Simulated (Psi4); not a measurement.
# r2SCAN/6-31G(d) (spherical functions) run of C2H7AlO (SMILES C[CH2][AlH][OH])

What is the vertical ionisation energy of C2H7AlO at r2SCAN/6-31G* (spherical functions)? 

The results are computed with Psi4 1.11.

### 1 The structure to begin with

C2H7AlO has 11 atoms, charge 0, and is taken as a singlet. As SMILES, `C[CH2][AlH][OH]`. The coordinates come from a PBE0-D4/def2-TZVP relaxation. This is one conformer, not always the lowest.

Bond lengths: C1–C2 1.529 Å, C2–Al3 1.957 Å, Al3–O4 1.701 Å, C1–H5 1.094 Å, C1–H6 1.094 Å, C1–H7 1.094 Å, C2–H8 1.098 Å, C2–H9 1.098 Å, Al3–H10 1.582 Å, O4–H11 0.956 Å. Some angles: C1–C2–Al3 116.3°, C2–Al3–O4 121.1°, C1–C2–H8 110.2°, C1–C2–H9 110.2°, Al3–C2–H8 107.6°, Al3–C2–H9 107.6°, C2–C1–H5 111.7°, C2–C1–H6 112.3°, C2–C1–H7 111.7°, C2–Al3–H10 123.9°.

### 2 Energy and gradient at r2SCAN/6-31G(d) (spherical functions)

c2h7alo_ase.py reads:

```python
import numpy as np
from ase.calculators.psi4 import Psi4
from ase import Atoms

atoms = Atoms(['C', 'C', 'Al', 'O', 'H', 'H', 'H', 'H', 'H', 'H', 'H'], positions=[
    [-1.111600, 0.829400, 0.106400],
    [0.175900, 0.388000, 0.802000],
    [1.254500, -0.947900, -0.137800],
    [0.762600, -1.576800, -1.639300],
    [-1.791000, -0.011900, -0.058700],
    [-1.662600, 1.575000, 0.687600],
    [-0.910600, 1.273300, -0.872900],
    [-0.049300, -0.010000, 1.800700],
    [0.818800, 1.256800, 0.997900],
    [2.622300, -1.522700, 0.412400],
    [-0.043800, -1.310100, -2.077800],
])
calc = Psi4(atoms=atoms, method='r2scan', basis='6-31G*', memory='2200MB', num_threads=1, charge=0, multiplicity=1, label='psi4-calc')
calc.psi4.set_options({'puream': True, 'e_convergence': 1e-09, 'd_convergence': 1e-08, 'scf_type': 'pk', 'dft_radial_points': 99, 'dft_spherical_points': 590})
atoms.calc = calc

forces = atoms.get_forces()
print(f'energy: {atoms.get_potential_energy():.6f} eV')
print('forces / eV A^-1')
print(np.round(forces, 5))
```

The run is started by

```
$ python c2h7alo_ase.py
```

psi4-calc.dat:

```text
gradient() will perform analytic gradient computation.

   => Loading Basis Set <=

    Name: 6-31G*
    Role: ORBITAL
    Keyword: BASIS

         ---------------------------------------------------------
                                   SCF
                              RKS Reference
                        1 Threads,   2098 MiB Core
         ---------------------------------------------------------

  ==> Geometry <==

    Molecular point group: c1
    Full point group: C1

    Geometry (in Angstrom), charge = 0, multiplicity = 1:

       Center              X                  Y                   Z               Mass
    ------------   -----------------  -----------------  -----------------  -----------------
         C           -1.568076421082     1.301195458363     0.351452823313    12.000000000000
         C           -0.280576421082     0.859795458363     1.047052823313    12.000000000000
         AL           0.798023578918    -0.476104541637     0.107252823313    26.981538530000
         O            0.306123578918    -1.105004541637    -1.394247176687    15.994914619570
         H           -2.247476421082     0.459895458363     0.186352823313     1.007825032230
         H           -2.119076421082     2.046795458363     0.932652823313     1.007825032230
         H           -1.367076421082     1.745095458363    -0.627847176687     1.007825032230
         H           -0.505776421082     0.461795458363     2.045752823313     1.007825032230
         H            0.362323578918     1.728595458363     1.242952823313     1.007825032230
         H            2.165823578918    -1.050904541637     0.657452823313     1.007825032230
         H           -0.500276421082    -0.838304541637    -1.832747176687     1.007825032230

  Running in c1 symmetry.

  Rotational constants: A =      0.33994  B =      0.11722  C =      0.09002 [cm^-1]
  Rotational constants: A =  10191.22948  B =   3514.05934  C =   2698.73690 [MHz]
  Nuclear repulsion =  154.697806134129877

  Charge       = 0
  Multiplicity = 1
  Electrons    = 40
  Nalpha       = 20
  Nbeta        = 20

  ==> Algorithm <==

  SCF Algorithm Type is PK.
  DIIS enabled.
  MOM disabled.
  Fractional occupation disabled.
  Guess Type is SAD.
  Energy threshold   = 1.00e-09
  Density threshold  = 1.00e-08
  Integral threshold = 1.00e-12

  ==> Primary Basis <==

  Basis Set: 6-31G*
    Blend: 6-31G*
    Number of shells: 40
    Number of basis functions: 74
    Number of Cartesian functions: 78
    Spherical Harmonics?: true
    Max angular momentum: 2

  ==> DFT Potential <==

   => LibXC <=

    Version 7.1.2

   => Composite Functional: R2SCAN <=

    r2SCAN Meta-GGA XC Functional  (0.1021/acs.jpclett.0c02405)

    Deriv               =              1
    GGA                 =           TRUE
    Meta                =           TRUE

    Exchange Hybrid     =          FALSE
    MP2 Hybrid          =          FALSE

   => Exchange Functionals <=

    1.0000   XC_MGGA_X_R2SCAN

   => Correlation Functionals <=

    1.0000   XC_MGGA_C_R2SCAN

   => LibXC Density Thresholds  <==

    XC_MGGA_C_R2SCAN:  1.00E-15
    XC_MGGA_X_R2SCAN:  1.00E-11

   => Molecular Quadrature <=

    Radial Scheme          =       TREUTLER
    Pruning Scheme         =           NONE
    Nuclear Scheme         =       TREUTLER

    Blocking Scheme        =         OCTREE
    BS radius alpha        =              1
    Pruning alpha          =              1
    Radial Points          =             99
    Spherical Points       =            590
    Total Points           =         607089
    Total Blocks           =           4272
    Max Points             =            256
    Max Functions          =             72
    Weights Tolerance      =       1.00E-15

  ==> Integral Setup <==

  Using in-core PK algorithm.
   Calculation information:
      Number of atoms:                  11
      Number of AO shells:              40
      Number of primitives:            100
      Number of atomic orbitals:        78
      Number of basis functions:        74

      Integral cutoff                 1.00e-12
      Number of threads:                 1

  Performing in-core PK
  Using 7703400 doubles for integral storage.
  We computed 309567 shell quartets total.
  Whereas there are 336610 unique shell quartets.

  ==> DiskJK: Disk-Based J/K Matrices <==

    J tasked:                  Yes
    K tasked:                   No
    wK tasked:                  No
    Memory [MiB]:              228
    Schwarz Cutoff:          1E-12

  Cached 50.0% of DFT collocation blocks in 1.310 [GiB].

  Minimum eigenvalue in the overlap matrix is 8.1734657407E-03.
  Reciprocal condition number of the overlap matrix is 1.5382801094E-03.
    Using symmetric orthogonalization.

  ==> Pre-Iterations <==

  SCF Guess: Superposition of Atomic Densities via on-the-fly atomic UHF (no occupation information).

   -------------------------
    Irrep   Nso     Nmo
   -------------------------
     A         74      74
   -------------------------
    Total      74      74
   -------------------------

  ==> Iterations <==

                        Total Energy        Delta E     RMS |[F,P]|

   @RKS iter SAD:  -397.16879247966193   -3.97169e+02   0.00000e+00
   @RKS iter   1:  -397.45965267391136   -2.90860e-01   1.41413e-02 ADIIS/DIIS
   @RKS iter   2:  -396.23358234420346    1.22607e+00   2.47560e-02 ADIIS/DIIS
   @RKS iter   3:  -397.91621420750278   -1.68263e+00   4.46131e-03 ADIIS/DIIS
   @RKS iter   4:  -397.96400124166360   -4.77870e-02   1.96620e-03 ADIIS/DIIS
   @RKS iter   5:  -397.97436817842669   -1.03669e-02   3.21818e-04 ADIIS/DIIS
   @RKS iter   6:  -397.97472034587497   -3.52167e-04   7.98405e-05 DIIS
   @RKS iter   7:  -397.97473491562624   -1.45698e-05   3.25665e-05 DIIS
   @RKS iter   8:  -397.97473773114871   -2.81552e-06   2.87462e-06 DIIS
   @RKS iter   9:  -397.97473775625360   -2.51049e-08   6.01787e-07 DIIS
   @RKS iter  10:  -397.97473775751178   -1.25817e-09   9.34084e-08 DIIS
   @RKS iter  11:  -397.97473775753889   -2.71143e-11   2.13505e-08 DIIS
   @RKS iter  12:  -397.97473775754099   -2.10321e-12   3.60197e-09 DIIS
  Energy and wave function converged.

  ==> Post-Iterations <==

   Electrons on quadrature grid:
      Ntotal   =   39.9999915900 ; deviation = -8.410e-06

    Orbital Energies [Eh]
    ---------------------

    Doubly Occupied:

       1A    -55.740146     2A    -18.945454     3A    -10.033659
       4A    -10.017794     5A     -4.048945     6A     -2.591917
       7A     -2.584309     8A     -2.582233     9A     -0.928314
      10A     -0.713317    11A     -0.575659    12A     -0.457286
      13A     -0.405088    14A     -0.389194    15A     -0.342577
      16A     -0.314110    17A     -0.313349    18A     -0.289061
      19A     -0.276017    20A     -0.232023

    Virtual:

      21A     -0.023796    22A      0.010636    23A      0.053026
      24A      0.103513    25A      0.132449    26A      0.133434
      27A      0.148496    28A      0.170031    29A      0.174926
      30A      0.193824    31A      0.220759    32A      0.232462
      33A      0.239446    34A      0.315612    35A      0.344512
      36A      0.450922    37A      0.511166    38A      0.541482
      39A      0.547923    40A      0.582197    41A      0.595690
      42A      0.689357    43A      0.721724    44A      0.767027
      45A      0.808196    46A      0.845665    47A      0.903599
      48A      0.922496    49A      0.938247    50A      0.938584
      51A      0.964489    52A      0.985300    53A      1.003772
      54A      1.034053    55A      1.131416    56A      1.178200
      57A      1.235084    58A      1.482158    59A      1.546013
      60A      1.567306    61A      1.579390    62A      1.769671
      63A      1.860080    64A      1.941811    65A      1.946752
      66A      2.007357    67A      2.021024    68A      2.225315
      69A      2.304381    70A      2.349289    71A      2.369869
      72A      2.488069    73A      2.522075    74A      2.653427

    Final Occupation by Irrep:
              A
    DOCC [    20 ]
    NA   [    20 ]
    NB   [    20 ]

  @RKS Final Energy:  -397.97473775754099

   => Energetics <=

    Nuclear Repulsion Energy =            154.6978061341298769
    One-Electron Energy =                -855.5249776091319518
    Two-Electron Energy =                 343.5388191505032864
    DFT Exchange-Correlation Energy =     -40.6863854330422043
    Empirical Dispersion Energy =           0.0000000000000000
    VV10 Nonlocal Energy =                  0.0000000000000000
    Total Energy =                       -397.9747377575409928

Computation Completed

Properties will be evaluated at   0.000000,   0.000000,   0.000000 [a0]

Properties computed using the SCF density matrix

 Multipole Moments:

 ------------------------------------------------------------------------------------
     Multipole            Electronic (a.u.)      Nuclear  (a.u.)        Total (a.u.)
 ------------------------------------------------------------------------------------

 L = 1.  Multiply by 2.5417464519 to convert [e a0] to [Debye]
 Dipole X            :          4.0670362           -4.6868172           -0.6197810
 Dipole Y            :         -4.2262020            4.7045078            0.4783059
 Dipole Z            :         -2.2440743            2.3355370            0.0914627
 Magnitude           :                                                    0.7882071

 ------------------------------------------------------------------------------------

	total time  =         28 seconds =       0.47 minutes

         ------------------------------------------------------------
                                   SCF GRAD
         ------------------------------------------------------------

  ==> Geometry <==

    Molecular point group: c1
    Full point group: C1

    Geometry (in Angstrom), charge = 0, multiplicity = 1:

       Center              X                  Y                   Z               Mass
    ------------   -----------------  -----------------  -----------------  -----------------
         C           -1.568076421082     1.301195458363     0.351452823313    12.000000000000
         C           -0.280576421082     0.859795458363     1.047052823313    12.000000000000
         AL           0.798023578918    -0.476104541637     0.107252823313    26.981538530000
         O            0.306123578918    -1.105004541637    -1.394247176687    15.994914619570
         H           -2.247476421082     0.459895458363     0.186352823313     1.007825032230
         H           -2.119076421082     2.046795458363     0.932652823313     1.007825032230
         H           -1.367076421082     1.745095458363    -0.627847176687     1.007825032230
         H           -0.505776421082     0.461795458363     2.045752823313     1.007825032230
         H            0.362323578918     1.728595458363     1.242952823313     1.007825032230
         H            2.165823578918    -1.050904541637     0.657452823313     1.007825032230
         H           -0.500276421082    -0.838304541637    -1.832747176687     1.007825032230

  Nuclear repulsion =  154.697806134129877

  ==> Basis Set <==

  Basis Set: 6-31G*
    Blend: 6-31G*
    Number of shells: 40
    Number of basis functions: 74
    Number of Cartesian functions: 78
    Spherical Harmonics?: true
    Max angular momentum: 2

  ==> DirectJKGrad: Integral-Direct SCF Gradients <==

    Gradient:                    1
    J tasked:                  Yes
    K tasked:                   No
    wK tasked:                  No
    Integrals threads:           1
    Schwarz Cutoff:          1E-12

  ==> DFT Potential <==

   => LibXC <=

    Version 7.1.2

   => Composite Functional: R2SCAN <=

    r2SCAN Meta-GGA XC Functional  (0.1021/acs.jpclett.0c02405)

    Deriv               =              1
    GGA                 =           TRUE
    Meta                =           TRUE

    Exchange Hybrid     =          FALSE
    MP2 Hybrid          =          FALSE

   => Exchange Functionals <=

    1.0000   XC_MGGA_X_R2SCAN

   => Correlation Functionals <=

    1.0000   XC_MGGA_C_R2SCAN

   => LibXC Density Thresholds  <==

    XC_MGGA_C_R2SCAN:  1.00E-15
    XC_MGGA_X_R2SCAN:  1.00E-11

   => Molecular Quadrature <=

    Radial Scheme          =       TREUTLER
    Pruning Scheme         =           NONE
    Nuclear Scheme         =       TREUTLER

    Blocking Scheme        =         OCTREE
    BS radius alpha        =              1
    Pruning alpha          =              1
    Radial Points          =             99
    Spherical Points       =            590
    Total Points           =         607089
    Total Blocks           =           4272
    Max Points             =            256
    Max Functions          =             72
    Weights Tolerance      =       1.00E-15

  -Total Gradient:
     Atom            X                  Y                   Z
    ------   -----------------  -----------------  -----------------
       1        0.001010405549    -0.000186050811     0.000687313468
       2       -0.002299938298     0.001347094493    -0.000329025123
       3       -0.001389835100    -0.002351373834    -0.004992558215
       4       -0.005403875209     0.006276528825     0.004035413694
       5        0.001912981811     0.002351524864     0.000301081990
       6        0.001704276692    -0.002210878118    -0.001648430332
       7       -0.000644007065    -0.001371138124     0.002678891425
       8        0.001065866615     0.000664704054    -0.002843416230
       9       -0.001290982564    -0.002706541525    -0.000659688785
      10       -0.001719966873     0.000931868790    -0.000423778817
      11        0.007020620592    -0.002737369290     0.003170218607

	total time  =          5 seconds =       0.08 minutes
```

Standard output:

```text
energy: -10829.444217 eV
forces / eV A^-1
[[-0.05196  0.00957 -0.03534]
 [ 0.11827 -0.06927  0.01692]
 [ 0.07147  0.12091  0.25673]
 [ 0.27788 -0.32275 -0.20751]
 [-0.09837 -0.12092 -0.01548]
 [-0.08764  0.11369  0.08477]
 [ 0.03312  0.07051 -0.13775]
 [-0.05481 -0.03418  0.14621]
 [ 0.06638  0.13918  0.03392]
 [ 0.08844 -0.04792  0.02179]
 [-0.36101  0.14076 -0.16302]]
```

It took 34 s on 1 thread of AMD EPYC 9R45 (Zen 5), shared host; peak memory 1.7 GiB.

(Continued in part 2 of 2.)
